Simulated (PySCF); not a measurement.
# RuN₄H₁₂ (+3): ligand-field states

Aim: compute the ligand-field states of RuN₄H₁₂ (+3).

Computed with PySCF 2.14.0 and routines of our own; the level stands in each step. Atoms count from 0.

### 1 The system as given

17 atoms, charge 3, states of the metal's open shell are computed; geometry from: model geometry, bond lengths from ionic radii.

### 2 Ligand-field states: state-averaged CASSCF

The job: settings as JSON, then the geometry in Å.

```
{"job": {"kind": "lf", "basis": {"metal": "x2c-TZVPall", "ligand": "x2c-SVPall"}, "nevpt": true}, "charge": 3, "metal": "Ru", "open_shell": "d5"}
Ru     0.000000     0.000000     0.000000
N      1.148927     1.148927     1.148927
H      0.989572     0.989572     2.143720
H      2.143720     0.989572     0.989573
H      0.989572     2.143720     0.989573
N     -1.148927    -1.148927     1.148927
H     -0.989572    -0.989572     2.143720
H     -2.143720    -0.989572     0.989573
H     -0.989572    -2.143720     0.989573
N     -1.148927     1.148927    -1.148927
H     -0.989572     0.989572    -2.143720
H     -2.143720     0.989572    -0.989573
H     -0.989572     2.143720    -0.989573
N      1.148927    -1.148927    -1.148927
H      0.989572    -0.989572    -2.143720
H      2.143720    -0.989572    -0.989573
H      0.989572    -2.143720    -0.989573
```

Level: state-averaged CASSCF of the metal d shell, SC-NEVPT2 on the averaged canonical orbitals, state-interaction spin-orbit coupling.

On the command line:

```sh
$ OMP_NUM_THREADS=1 python lf_run.py task.json out
```

This one command runs all jobs of the session in turn.

Log:

```text
basis functions 179, electrons 81, active (5e, 5o)
stage 1: DIIS on the effective Fock matrix, level shift 0.30
cycle   1  E = -4749.2031189756  dE = -4.749e+03  max|g| = 2.302e+00
cycle   2  E = -4751.0225453495  dE = -1.819e+00  max|g| = 9.764e-01
cycle   3  E = -4749.6330753900  dE =  1.389e+00  max|g| = 9.192e-01
cycle   4  E = -4751.1789627822  dE = -1.546e+00  max|g| = 3.176e-01
cycle   5  E = -4751.5058354775  dE = -3.269e-01  max|g| = 1.053e-01
cycle   6  E = -4751.5149243735  dE = -9.089e-03  max|g| = 6.644e-02
cycle   7  E = -4751.5200786625  dE = -5.154e-03  max|g| = 5.778e-02
cycle   8  E = -4751.5251213326  dE = -5.043e-03  max|g| = 2.474e-02
cycle   9  E = -4751.5268289865  dE = -1.708e-03  max|g| = 1.239e-02
cycle  10  E = -4751.5272752964  dE = -4.463e-04  max|g| = 4.610e-03
[... 5 cycles left out ...]
cycle  16  E = -4751.5273735133  dE = -9.445e-07  max|g| = 5.172e-04
cycle  17  E = -4751.5273738580  dE = -3.447e-07  max|g| = 3.204e-04
cycle  18  E = -4751.5273739874  dE = -1.294e-07  max|g| = 1.961e-04
cycle  19  E = -4751.5273740339  dE = -4.644e-08  max|g| = 1.231e-04
cycle  20  E = -4751.5273740517  dE = -1.781e-08  max|g| = 7.630e-05
cycle  21  E = -4751.5273740584  dE = -6.691e-09  max|g| = 4.809e-05
cycle  22  E = -4751.5273740610  dE = -2.638e-09  max|g| = 2.967e-05
cycle  23  E = -4751.5273740620  dE = -1.002e-09  max|g| = 1.830e-05
cycle  24  E = -4751.5273740624  dE = -3.783e-10  max|g| = 1.131e-05
cycle  25  E = -4751.5273740625  dE = -1.446e-10  max|g| = 7.088e-06
converged average energy = -4751.5273740625

 mult deg   label        CASSCF/cm-1   NEVPT2/cm-1
   2   3   2T2                 0.0           0.0
   6   1   6A1             -5420.7        8253.2
   4   3   4T1              2543.9        8988.0
   4   3   4T2              6174.1       12138.7
   2   1   2A2              9385.8       14973.2
   2   2   2E              12645.4       17628.4
   2   3   2T1             12074.9       17663.8
   2   3   2T2             14737.6       19165.3
   2   1   2A1             19281.0       23343.7
   2   3   2T1             19884.2       23495.0
   4   3   4T2             14641.7       24229.4
   2   3   2T2             21043.1       25630.1
   4   1   4A1             14753.2       25902.3
   4   2   4E              16634.2       26660.4
   2   2   2E              24386.1       30079.8
   4   2   4E              21654.9       30664.8
   4   3   4T1             24620.5       32487.1
   2   3   2T2             25353.9       33160.1
   2   1   2A1             24913.3       34417.8
   2   2   2E              31116.2       36935.4
   2   3   2T2             29468.8       37257.3
   2   3   2T1             31227.5       38786.4
   2   3   2T1             32152.3       39988.1
   4   1   4A2             32431.0       40584.5
   2   1   2A2             35105.2       42038.3
   2   3   2T1             37041.0       43127.3
   2   2   2E              37868.0       43292.8
   2   1   2A1             38119.1       43787.9
   2   3   2T2             40217.2       46825.9
   4   3   4T1             37202.8       48751.0
   4   3   4T2             41661.7       52346.9
   2   2   2E              46531.9       53589.8
   2   1   2A2             43884.6       54202.8
   2   3   2T1             51544.6       56239.2
   2   3   2T1             45656.8       56367.8
   2   2   2E              51415.5       56489.4
   2   3   2T2             50855.4       57882.2
   2   3   2T2             56833.9       61937.6
   2   1   2A1             56302.7       63336.0
   2   3   2T2             55023.4       64066.5
   2   3   2T1             63182.9       66423.1
   2   2   2E              72046.7       74209.4
   2   3   2T2             75837.1       81897.0

spin-orbit levels / cm-1
      0.00  x4  2T2 0.98
    873.03  x2  2T2 0.96 4T1 0.03
   7872.29  x4  6A1 0.65 4T1 0.34
   7935.46  x2  6A1 0.68 4T1 0.30
   9456.83  x2  4T1 1.00
   9487.76  x4  4T1 0.99
  10570.33  x4  4T1 0.64 6A1 0.34
  10660.47  x2  4T1 0.66 6A1 0.32
  12560.13  x2  4T2 0.99
  12570.16  x4  4T2 0.99
  12729.40  x4  4T2 0.98
  12748.08  x2  4T2 0.97
  15486.95  x2  2A2 0.95
  17848.24  x2  2T1 0.99
  17967.65  x4  2E 0.58 2T1 0.38
  18334.57  x4  2T1 0.58 2E 0.39
  19565.02  x2  2T2 0.97
  19669.11  x4  2T2 0.96
  23235.83  x2  2T1 0.60 2A1 0.27 4T2 0.12
  23690.04  x4  2T1 0.73 4T2 0.21 2T2 0.03
```

It took 19 s on 1 thread of Arm Neoverse V2, shared host; peak memory 0.45 GiB.

Warnings kept with the result: strongly covalent, metal-shell active space is small for this complex.

In short:

```csv
quantity,value
spin-orbit constant ζ,854 cm⁻¹
```

Powder susceptibility:

```csv
T (K),χT (cm³ K/mol),μ(eff)
2,0.044,0.59
5,0.046,0.61
10,0.049,0.63
20,0.055,0.66
30,0.061,0.70
50,0.073,0.77
75,0.089,0.84
100,0.104,0.91
150,0.134,1.04
200,0.165,1.15
250,0.195,1.25
300,0.224,1.34
```

### 3 Ligand-field states: state-averaged CASSCF (bond length × 0.92)

The job: settings as JSON, then the geometry in Å.

```
{"job": {"kind": "lf", "basis": {"metal": "x2c-TZVPall", "ligand": "x2c-SVPall"}, "nevpt": true, "reuse": true}, "charge": 3, "metal": "Ru", "open_shell": "d5"}
Ru     0.000000     0.000000     0.000000
N      1.057013     1.057013     1.057013
H      0.897658     0.897658     2.051806
H      2.051805     0.897658     0.897659
H      0.897658     2.051805     0.897659
N     -1.057013    -1.057013     1.057013
H     -0.897658    -0.897658     2.051806
H     -2.051805    -0.897658     0.897659
H     -0.897658    -2.051805     0.897659
N     -1.057013     1.057013    -1.057013
H     -0.897658     0.897658    -2.051806
H     -2.051805     0.897658    -0.897659
H     -0.897658     2.051805    -0.897659
N      1.057013    -1.057013    -1.057013
H      0.897658    -0.897658    -2.051806
H      2.051805    -0.897658    -0.897659
H      0.897658    -2.051805    -0.897659
```

Method: state-averaged CASSCF of the metal d shell, SC-NEVPT2 on the averaged canonical orbitals, state-interaction spin-orbit coupling.

Log:

```text
basis functions 179, electrons 81, active (5e, 5o)
start from the orbitals of the previous structure
stage 1: DIIS on the effective Fock matrix, level shift 0.30
cycle   1  E = -4745.3271285791  dE = -4.745e+03  max|g| = 8.919e+00
cycle   2  E = -4751.0373090539  dE = -5.710e+00  max|g| = 7.033e-01
cycle   3  E = -4751.2910747952  dE = -2.538e-01  max|g| = 2.280e-01
cycle   4  E = -4751.3451230594  dE = -5.405e-02  max|g| = 4.205e-02
cycle   5  E = -4751.3484790162  dE = -3.356e-03  max|g| = 1.570e-02
cycle   6  E = -4751.3493464001  dE = -8.674e-04  max|g| = 8.560e-03
cycle   7  E = -4751.3494661437  dE = -1.197e-04  max|g| = 4.780e-03
cycle   8  E = -4751.3494908803  dE = -2.474e-05  max|g| = 2.529e-03
cycle   9  E = -4751.3494952969  dE = -4.417e-06  max|g| = 1.301e-03
cycle  10  E = -4751.3494961424  dE = -8.455e-07  max|g| = 6.463e-04
cycle  11  E = -4751.3494962927  dE = -1.503e-07  max|g| = 3.130e-04
cycle  12  E = -4751.3494963235  dE = -3.073e-08  max|g| = 1.459e-04
cycle  13  E = -4751.3494963293  dE = -5.824e-09  max|g| = 6.874e-05
cycle  14  E = -4751.3494963305  dE = -1.200e-09  max|g| = 3.138e-05
cycle  15  E = -4751.3494963307  dE = -2.319e-10  max|g| = 1.415e-05
cycle  16  E = -4751.3494963308  dE = -4.002e-11  max|g| = 6.329e-06
converged average energy = -4751.3494963308

 mult deg   label        CASSCF/cm-1   NEVPT2/cm-1
   2   3   2T2                 0.0           0.0
   4   3   4T1              8070.5       15432.6
   4   3   4T2             11021.8       17713.5
   2   1   2A2             13382.1       19948.1
   6   1   6A1              6618.8       21485.6
   2   2   2E              16389.8       22226.3
   2   3   2T1             16608.9       23005.0
   2   3   2T2             19922.2       24691.9
   2   1   2A1             21880.5       26450.7
   2   3   2T1             24757.8       28584.1
   2   3   2T2             25146.5       29579.3
   2   2   2E              30528.4       34450.7
   4   3   4T2             23967.5       34982.4
   4   1   4A1             24990.8       37248.2
   4   2   4E              27450.7       38421.2
   4   2   4E              32226.1       41972.0
   4   3   4T1             34243.5       42619.8
   2   3   2T2             33800.0       43408.8
   2   1   2A1             34123.6       45046.0
   2   2   2E              39903.7       47162.0
   2   3   2T2             38531.3       47529.3
   2   3   2T1             39789.8       48468.1
   2   3   2T1             41937.0       50313.2
   4   1   4A2             42154.5       51311.5
   2   1   2A2             45470.5       52544.4
   2   3   2T1             45987.6       52664.1
   2   2   2E              47548.3       53410.2
   2   1   2A1             47736.3       54171.4
   2   3   2T2             49689.7       56014.0
   2   2   2E              57359.9       63037.3
   2   3   2T1             58058.8       63978.6
   4   3   4T1             53240.1       65282.5
   4   3   4T2             56798.3       67860.6
   2   3   2T2             62734.2       67974.3
   2   1   2A2             58436.5       69469.0
   2   2   2E              63165.9       71564.1
   2   3   2T1             62200.2       71961.0
   2   3   2T2             67717.0       75008.7
   2   1   2A1             68623.3       76483.0
   2   3   2T2             70479.7       78568.0
   2   3   2T1             75007.3       80018.6
   2   2   2E              83422.7       86408.6
   2   3   2T2             93793.3      101481.2

spin-orbit levels / cm-1
      0.00  x4  2T2 0.99
    350.67  x2  2T2 0.99
  15482.08  x4  4T1 0.96 6A1 0.03
  15525.64  x2  4T1 0.95 6A1 0.03
  15698.09  x4  4T1 1.00
  15729.13  x2  4T1 1.00
  17858.66  x4  4T2 1.00
  17863.40  x2  4T2 1.00
  18013.81  x4  4T2 0.99
  18087.63  x2  4T2 0.99
  20155.72  x2  2A2 0.99
  21973.38  x4  6A1 0.96 4T1 0.03
  21974.79  x2  6A1 0.96 4T1 0.03
  22440.87  x4  2E 0.99
  23137.39  x2  2T1 1.00
  23235.63  x4  2T1 0.99
  24841.71  x2  2T2 0.99
  24926.33  x4  2T2 0.99
  26637.56  x2  2A1 0.98
  28633.43  x2  2T1 0.97
  28804.00  x4  2T1 0.95 2T2 0.04
```

Run time: 12 s. Hardware: 1 thread of Arm Neoverse V2, shared host; peak memory 0.46 GiB.

Warnings kept with the result: strongly covalent, metal-shell active space is small for this complex.

In short:

```csv
quantity,value
spin-orbit constant ζ,727 cm⁻¹
```

Powder susceptibility:

```csv
T (K),χT (cm³ K/mol),μ(eff)
2,0.107,0.93
20,0.125,1.00
100,0.205,1.28
300,0.336,1.64
```

### 4 Ligand-field states: state-averaged CASSCF (bond length × 0.96)

The job: settings as JSON, then the geometry in Å.

```
{"job": {"kind": "lf", "basis": {"metal": "x2c-TZVPall", "ligand": "x2c-SVPall"}, "nevpt": true, "reuse": true}, "charge": 3, "metal": "Ru", "open_shell": "d5"}
Ru     0.000000     0.000000     0.000000
N      1.102970     1.102970     1.102970
H      0.943615     0.943615     2.097763
H      2.097762     0.943615     0.943616
H      0.943615     2.097762     0.943616
N     -1.102970    -1.102970     1.102970
H     -0.943615    -0.943615     2.097763
H     -2.097762    -0.943615     0.943616
H     -0.943615    -2.097762     0.943616
N     -1.102970     1.102970    -1.102970
H     -0.943615     0.943615    -2.097763
H     -2.097762     0.943615    -0.943616
H     -0.943615     2.097762    -0.943616
N      1.102970    -1.102970    -1.102970
H      0.943615    -0.943615    -2.097763
H      2.097762    -0.943615    -0.943616
H      0.943615    -2.097762    -0.943616
```

Level: state-averaged CASSCF of the metal d shell, SC-NEVPT2 on the averaged canonical orbitals, state-interaction spin-orbit coupling.

Log:

```text
basis functions 179, electrons 81, active (5e, 5o)
start from the orbitals of the previous structure
stage 1: DIIS on the effective Fock matrix, level shift 0.30
cycle   1  E = -4749.4309298872  dE = -4.749e+03  max|g| = 5.834e+00
cycle   2  E = -4751.3744760374  dE = -1.944e+00  max|g| = 3.687e-01
cycle   3  E = -4751.4486605100  dE = -7.418e-02  max|g| = 7.035e-02
cycle   4  E = -4751.4547623472  dE = -6.102e-03  max|g| = 2.627e-02
cycle   5  E = -4751.4563663657  dE = -1.604e-03  max|g| = 9.777e-03
cycle   6  E = -4751.4565660711  dE = -1.997e-04  max|g| = 5.356e-03
cycle   7  E = -4751.4566015867  dE = -3.552e-05  max|g| = 3.039e-03
cycle   8  E = -4751.4566086980  dE = -7.111e-06  max|g| = 1.569e-03
cycle   9  E = -4751.4566102827  dE = -1.585e-06  max|g| = 8.215e-04
cycle  10  E = -4751.4566105601  dE = -2.774e-07  max|g| = 4.030e-04
cycle  11  E = -4751.4566106181  dE = -5.801e-08  max|g| = 1.953e-04
cycle  12  E = -4751.4566106298  dE = -1.171e-08  max|g| = 9.094e-05
cycle  13  E = -4751.4566106326  dE = -2.779e-09  max|g| = 4.188e-05
cycle  14  E = -4751.4566106332  dE = -6.221e-10  max|g| = 1.908e-05
cycle  15  E = -4751.4566106333  dE = -1.492e-10  max|g| = 8.529e-06
converged average energy = -4751.4566106333

 mult deg   label        CASSCF/cm-1   NEVPT2/cm-1
   2   3   2T2                 0.0           0.0
   4   3   4T1              5114.6       11952.1
   6   1   6A1               149.8       14356.6
   4   3   4T2              8482.5       14697.0
   2   1   2A2             11235.0       17245.7
   2   2   2E              14409.5       19739.4
   2   3   2T1             14201.0       20131.9
   2   3   2T2             17195.0       21720.4
   2   1   2A1             20596.7       24706.2
   2   3   2T1             22203.8       25873.0
   2   3   2T2             23046.7       27361.5
   4   3   4T2             18927.3       29192.0
   4   1   4A1             19501.6       31152.6
   4   2   4E              21665.1       32094.0
   2   2   2E              27550.9       32351.7
   4   2   4E              26553.3       35895.2
   4   3   4T1             29115.3       37142.3
   2   3   2T2             29225.5       37992.5
   2   1   2A1             29156.7       39416.2
   2   2   2E              35098.7       41526.0
   2   3   2T2             33628.0       42000.2
   2   3   2T1             35203.8       43252.9
   2   3   2T1             36699.2       44780.9
   4   1   4A2             36959.5       45550.7
   2   1   2A2             39960.5       46889.1
   2   3   2T1             41223.1       47515.3
   2   2   2E              42357.4       47877.9
   2   1   2A1             42563.2       48591.0
   2   3   2T2             44755.2       51076.1
   4   3   4T1             44540.7       56414.4
   2   2   2E              51708.3       58251.0
   4   3   4T2             48623.0       59525.3
   2   1   2A2             50528.0       61273.8
   2   3   2T1             55798.9       61675.7
   2   3   2T1             52217.2       61834.0
   2   2   2E              56538.0       63196.3
   2   3   2T2             56721.7       63491.3
   2   3   2T2             61277.3       67896.1
   2   1   2A1             61948.7       69403.1
   2   3   2T2             62561.4       69996.8
   2   3   2T1             68399.9       72584.6
   2   2   2E              77217.0       79800.7
   2   3   2T2             83659.2       90929.5

spin-orbit levels / cm-1
      0.00  x4  2T2 0.99
    659.62  x2  2T2 0.98
  11884.70  x4  4T1 0.83 6A1 0.16
  11963.88  x2  4T1 0.82 6A1 0.16
  12331.26  x2  4T1 1.00
  12337.86  x4  4T1 0.99
  14995.52  x4  4T2 0.97
  15001.42  x2  4T2 0.99
  15134.06  x4  4T2 0.96 6A1 0.03
  15176.50  x2  4T2 0.95
  15323.75  x4  6A1 0.79 4T1 0.15 4T2 0.05
  15323.99  x2  6A1 0.81 4T1 0.16
  17612.73  x2  2A2 0.97
  20070.21  x4  2E 0.93 2T1 0.06
  20285.80  x2  2T1 0.99
  20556.93  x4  2T1 0.92 2E 0.06
  22021.91  x2  2T2 0.98
  22091.95  x4  2T2 0.98
  24964.82  x2  2A1 0.90 2T1 0.09
  26056.16  x2  2T1 0.86 2A1 0.09 4T2 0.04
  26171.12  x4  2T1 0.92 2T2 0.04
```

Run time: 11 s. Hardware: 1 thread of Arm Neoverse V2, shared host; peak memory 0.46 GiB.

Warnings kept with the result: strongly covalent, metal-shell active space is small for this complex.

From this job:

```csv
quantity,value
spin-orbit constant ζ,799 cm⁻¹
```

Powder susceptibility:

```csv
T (K),χT (cm³ K/mol),μ(eff)
2,0.069,0.74
20,0.081,0.80
100,0.134,1.03
300,0.258,1.44
```

### 5 Ligand-field states: state-averaged CASSCF (bond length × 1.04)

The job: settings as JSON, then the geometry in Å.

```
{"job": {"kind": "lf", "basis": {"metal": "x2c-TZVPall", "ligand": "x2c-SVPall"}, "nevpt": true, "reuse": true}, "charge": 3, "metal": "Ru", "open_shell": "d5"}
Ru     0.000000     0.000000     0.000000
N      1.194884     1.194884     1.194884
H      1.035529     1.035529     2.189677
H      2.189677     1.035530     1.035530
H      1.035530     2.189677     1.035530
N     -1.194884    -1.194884     1.194884
H     -1.035529    -1.035529     2.189677
H     -2.189677    -1.035530     1.035530
H     -1.035530    -2.189677     1.035530
N     -1.194884     1.194884    -1.194884
H     -1.035529     1.035529    -2.189677
H     -2.189677     1.035530    -1.035530
H     -1.035530     2.189677    -1.035530
N      1.194884    -1.194884    -1.194884
H      1.035529    -1.035529    -2.189677
H      2.189677    -1.035530    -1.035530
H      1.035530    -2.189677    -1.035530
```

Level: state-averaged CASSCF of the metal d shell, SC-NEVPT2 on the averaged canonical orbitals, state-interaction spin-orbit coupling.

Log:

```text
basis functions 179, electrons 81, active (5e, 5o)
start from the orbitals of the previous structure
stage 1: DIIS on the effective Fock matrix, level shift 0.30
cycle   1  E = -4747.4823014428  dE = -4.747e+03  max|g| = 7.540e+00
cycle   2  E = -4751.3792440655  dE = -3.897e+00  max|g| = 4.931e-01
cycle   3  E = -4751.5497204306  dE = -1.705e-01  max|g| = 1.101e-01
cycle   4  E = -4751.5637733671  dE = -1.405e-02  max|g| = 5.995e-02
cycle   5  E = -4751.5702494452  dE = -6.476e-03  max|g| = 1.746e-02
cycle   6  E = -4751.5712018166  dE = -9.524e-04  max|g| = 1.195e-02
cycle   7  E = -4751.5713339838  dE = -1.322e-04  max|g| = 7.199e-03
cycle   8  E = -4751.5713720883  dE = -3.810e-05  max|g| = 3.651e-03
cycle   9  E = -4751.5713786659  dE = -6.578e-06  max|g| = 2.002e-03
cycle  10  E = -4751.5713801748  dE = -1.509e-06  max|g| = 9.951e-04
cycle  11  E = -4751.5713805886  dE = -4.138e-07  max|g| = 5.028e-04
cycle  12  E = -4751.5713806812  dE = -9.260e-08  max|g| = 2.395e-04
cycle  13  E = -4751.5713807010  dE = -1.980e-08  max|g| = 1.120e-04
cycle  14  E = -4751.5713807054  dE = -4.477e-09  max|g| = 5.145e-05
cycle  15  E = -4751.5713807067  dE = -1.280e-09  max|g| = 2.342e-05
cycle  16  E = -4751.5713807071  dE = -3.329e-10  max|g| = 1.049e-05
cycle  17  E = -4751.5713807072  dE = -9.004e-11  max|g| = 4.652e-06
converged average energy = -4751.5713807072

 mult deg   label        CASSCF/cm-1   NEVPT2/cm-1
   2   3   2T2                 0.0           0.0
   6   1   6A1            -10202.0        3043.8
   4   3   4T1               319.7        6467.7
   4   3   4T2              4062.1        9980.2
   2   1   2A2              7779.4       13049.3
   2   3   2T1             10206.1       15546.2
   2   2   2E              11059.4       15826.3
   2   3   2T2             12548.1       16972.5
   4   3   4T2             11010.5       19952.6
   4   1   4A1             10653.6       21389.3
   2   3   2T1             17797.2       21405.8
   4   2   4E              12280.7       22006.7
   2   1   2A1             17786.1       22581.0
   2   3   2T2             18997.1       24412.9
   4   2   4E              17436.0       26171.4
   2   2   2E              21228.4       27517.3
   4   3   4T1             20639.4       28528.2
   2   3   2T2             22185.1       28741.6
   2   1   2A1             21439.7       29676.2
   2   3   2T2             25963.4       33153.9
   2   2   2E              27732.0       33295.9
   2   3   2T1             27760.0       34950.0
   2   3   2T1             28229.3       35861.8
   4   1   4A2             28501.8       36315.0
   2   1   2A2             30828.9       37890.0
   2   3   2T1             33334.3       39329.0
   2   2   2E              33925.6       39577.0
   2   1   2A1             34327.9       39658.1
   4   3   4T1             31047.4       42133.1
   2   3   2T2             35997.0       43068.6
   4   3   4T2             35734.2       46171.8
   2   1   2A2             38300.6       48095.1
   2   2   2E              42047.9       48850.0
   2   3   2T1             39772.6       50535.0
   2   2   2E              47351.1       51432.5
   2   3   2T1             47891.5       52418.5
   2   3   2T2             45806.8       52422.7
   2   3   2T2             52392.7       57735.8
   2   1   2A1             51499.3       58122.9
   2   3   2T2             48839.9       58374.5
   2   3   2T1             59075.5       61436.2
   2   2   2E              67709.4       69455.9
   2   3   2T2             69925.4       74467.9

spin-orbit levels / cm-1
      0.00  x4  2T2 0.96
    973.45  x2  2T2 0.90 4T1 0.07
   3319.82  x4  6A1 0.90 4T1 0.09
   3386.26  x2  6A1 0.89 4T1 0.06 2T2 0.04
   7047.87  x2  4T1 1.00
   7093.83  x4  4T1 0.99
   7743.06  x4  4T1 0.87 6A1 0.10
   7932.85  x2  4T1 0.86 6A1 0.09 2T2 0.05
  10503.05  x2  4T2 0.99
  10515.97  x4  4T2 0.98
  10732.43  x4  4T2 0.98
  10743.19  x2  4T2 0.95 2A2 0.04
  13708.18  x2  2A2 0.92 4T2 0.04 4T2 0.03
  15778.24  x2  2T1 0.98
  16044.60  x4  2T1 0.70 2E 0.24
  16560.38  x4  2E 0.72 2T1 0.24
  17433.00  x2  2T2 0.94 4E 0.04
  17601.88  x4  2T2 0.94
  20287.42  x2  4T2 0.95 2A2 0.03
  20341.22  x4  4T2 0.91 2T1 0.06
```

Run time: 12 s. Hardware: 1 thread of Arm Neoverse V2, shared host; peak memory 0.46 GiB.

Warnings kept with the result: strongly covalent, metal-shell active space is small for this complex.

From this job:

```csv
quantity,value
spin-orbit constant ζ,897 cm⁻¹
```

Powder susceptibility:

```csv
T (K),χT (cm³ K/mol),μ(eff)
2,0.032,0.50
20,0.043,0.59
100,0.096,0.88
300,0.225,1.34
```

(Part 1 of 2 ends here.)
